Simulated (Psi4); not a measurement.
# SnH4 (SMILES [SnH4]): M06-2X/def2-SVP (core potential, sweep point 4)

What is the vertical ionisation energy of SnH4 at M06-2X/def2-SVP (core potential, sweep point 4)? 

The results are computed with Psi4 1.11.

4 further runs of the same task are left out: 4 set aside as unsound or not needed.

**1. The system as given**

SnH4: 5 atoms, total charge 0, spin state singlet. SMILES: `[SnH4]`. The coordinates come from a PBE0-D4/def2-TZVP relaxation.

Bond lengths: Sn1–H2 1.704 Å, Sn1–H3 1.704 Å, Sn1–H4 1.704 Å, Sn1–H5 1.704 Å. Angles: H2–Sn1–H3 109.5°, H2–Sn1–H4 109.5°, H2–Sn1–H5 109.5°, H3–Sn1–H4 109.5°, H3–Sn1–H5 109.5°, H4–Sn1–H5 109.5°.

**2. A single-point energy at M06-2X/def2-SVP (core potential, sweep point 4)**

input.dat

```
memory 1600 mb

molecule system {
  0 1
  Sn     0.000030     0.000010     0.000040
  H      0.823920    -0.853480     1.222940
  H     -1.563610     0.403420     0.543140
  H     -0.116810    -0.974610    -1.392490
  H      0.856470     1.424640    -0.373640
  symmetry c1
}

set {
  puream               true
  scf_type             pk
  dft_radial_points    50
  dft_spherical_points 194
}

result, w = energy('m06-2x/def2-SVP', return_wfn=True)
print_variables()
```

Started as:

```
$ psi4 -n 1 input.dat output.dat
```

output.dat:

```text
[...]
    !!!  WARNING: ECP capability is in beta. Please check occupations closely.  !!!
[...]
  Running in c1 symmetry.
[...]
  Nuclear repulsion =   28.473969965174199
[...]
  Multiplicity = 1
[...]
  Nalpha       = 13
  Nbeta        = 13
[...]
    Number of basis functions: 46
[...]
   @RKS iter   1:  -216.56326079297932   -1.49267e+00   4.66160e-03 DIIS/ADIIS
[...]
   @RKS iter   6:  -216.59127724309627   -1.00746e-08   4.36282e-07 DIIS
[...]
    Orbital Energies [Eh]
    ---------------------
    Doubly Occupied:
       1A     -5.331465     2A     -3.643078     3A     -3.643052
       4A     -3.643039     5A     -1.153500     6A     -1.153488
       7A     -1.153459     8A     -1.148243     9A     -1.148199
      10A     -0.578928    11A     -0.375808    12A     -0.375751
      13A     -0.375514
[...]
  @RKS Final Energy:  -216.59127724309627
   => Energetics <=
    Nuclear Repulsion Energy =             28.4739699651741986
    One-Electron Energy =                -434.9712911559607278
    Two-Electron Energy =                 199.3737555979741671
    DFT Exchange-Correlation Energy =      -9.4677116502839151
    Empirical Dispersion Energy =           0.0000000000000000
    VV10 Nonlocal Energy =                  0.0000000000000000
    Total Energy =                       -216.5912772430962718
[...]
 Multipole Moments:
 ------------------------------------------------------------------------------------
     Multipole            Electronic (a.u.)      Nuclear  (a.u.)        Total (a.u.)
 ------------------------------------------------------------------------------------
 L = 1.  Multiply by 2.5417464519 to convert [e a0] to [Debye]
 Dipole X            :          0.0025518           -0.0002235            0.0023283
 Dipole Y            :          0.0008849           -0.0001043            0.0007805
 Dipole Z            :         -0.0005854           -0.0003129           -0.0008983
 Magnitude           :                                                    0.0026148
[...]
```

It took 3.9 s on 1 thread of Intel Xeon at 2.70GHz, shared host; peak memory 0.36 GiB.

**3. The doublet cation**

h4sn.inp

```
memory 1600 MB

molecule {
  1 2
  Sn     0.000030     0.000010     0.000040
  H      0.823920    -0.853480     1.222940
  H     -1.563610     0.403420     0.543140
  H     -0.116810    -0.974610    -1.392490
  H      0.856470     1.424640    -0.373640
  symmetry c1
}

set {
  basis def2-SVP
  reference uks
  puream true
  scf_type pk
  dft_radial_points 50
  dft_spherical_points 194
  maxiter 100
}

energy('m06-2x')
print_variables()
```

Started as:

```
$ psi4 -n 1 h4sn.inp h4sn.out
```

h4sn.out:

```text
[...]
    !!!  WARNING: ECP capability is in beta. Please check occupations closely.  !!!
[...]
  Running in c1 symmetry.
[...]
  Nuclear repulsion =   28.473969965174199
[...]
  Multiplicity = 2
[...]
  Nalpha       = 13
  Nbeta        = 12
[...]
    Number of basis functions: 46
[...]
   @UKS iter   1:  -216.14255287493202   -1.07196e+00   3.81064e-03 ADIIS/DIIS
[...]
   @UKS iter  29:  -216.16463094344462   -2.57856e-09   4.70316e-07 DIIS
[...]
   @S^2 Observed:                7.777751900E-01
[...]
    Orbital Energies [Eh]
    ---------------------
    Alpha Occupied:
       1A     -5.607314     2A     -3.927380     3A     -3.916193
       4A     -3.912571     5A     -1.436097     6A     -1.435685
       7A     -1.425609     8A     -1.421028     9A     -1.417501
      10A     -0.865875    11A     -0.710198    12A     -0.643582
      13A     -0.600594
    Alpha Virtual:
      14A     -0.178711    15A     -0.169461    16A     -0.152567
      17A     -0.140253    18A      0.004668    19A      0.035988
      20A      0.047251    21A      0.053743    22A      0.091625
      23A      0.102394    24A      0.250678    25A      0.257744
[...]
  @UKS Final Energy:  -216.16463094344462
   => Energetics <=
    Nuclear Repulsion Energy =             28.4739699651741986
    One-Electron Energy =                -427.8553221261693693
    Two-Electron Energy =                 192.5400210756638728
    DFT Exchange-Correlation Energy =      -9.3232998581133195
    Empirical Dispersion Energy =           0.0000000000000000
    VV10 Nonlocal Energy =                  0.0000000000000000
    Total Energy =                       -216.1646309434446209
[...]
 Multipole Moments:
 ------------------------------------------------------------------------------------
     Multipole            Electronic (a.u.)      Nuclear  (a.u.)        Total (a.u.)
 ------------------------------------------------------------------------------------
 L = 1.  Multiply by 2.5417464519 to convert [e a0] to [Debye]
 Dipole X            :         -0.2323345           -0.0002235           -0.2325580
 Dipole Y            :          0.6211246           -0.0001043            0.6210203
 Dipole Z            :          0.0554719           -0.0003129            0.0551590
 Magnitude           :                                                    0.6654262
[...]
```

Wall time 9.3 s (1 thread of Intel Xeon at 2.70GHz, shared host); peak memory 0.36 GiB.

**4. Summary of results**

Level: M06-2X/def2-SVP (core potential, sweep point 4).

| quantity | value |
| --- | --- |
| singlet SnH4: total energy | -216.59128 Eh |
| singlet SnH4: dipole moment | 0.01 D |
| singlet SnH4: HOMO energy | -10.22 eV |
| singlet SnH4: LUMO energy | 1.72 eV |
| singlet SnH4: HOMO–LUMO gap | 11.94 eV |
| doublet cation: total energy | -216.16463 Eh |
| doublet cation: HOMO energy (highest over α and β) | -16.34 eV |
| doublet cation: LUMO energy (lowest over α and β) | -13.03 eV |
| doublet cation: ⟨S²⟩ | 0.778 |
| vertical ionisation energy (to the doublet cation) | 11.610 eV |

In words: The vertical ionisation energy comes to 11.61 eV (1120 kJ/mol). −ε(HOMO) before ionisation, 10.22 eV, is 1.39 eV below this ionisation energy.
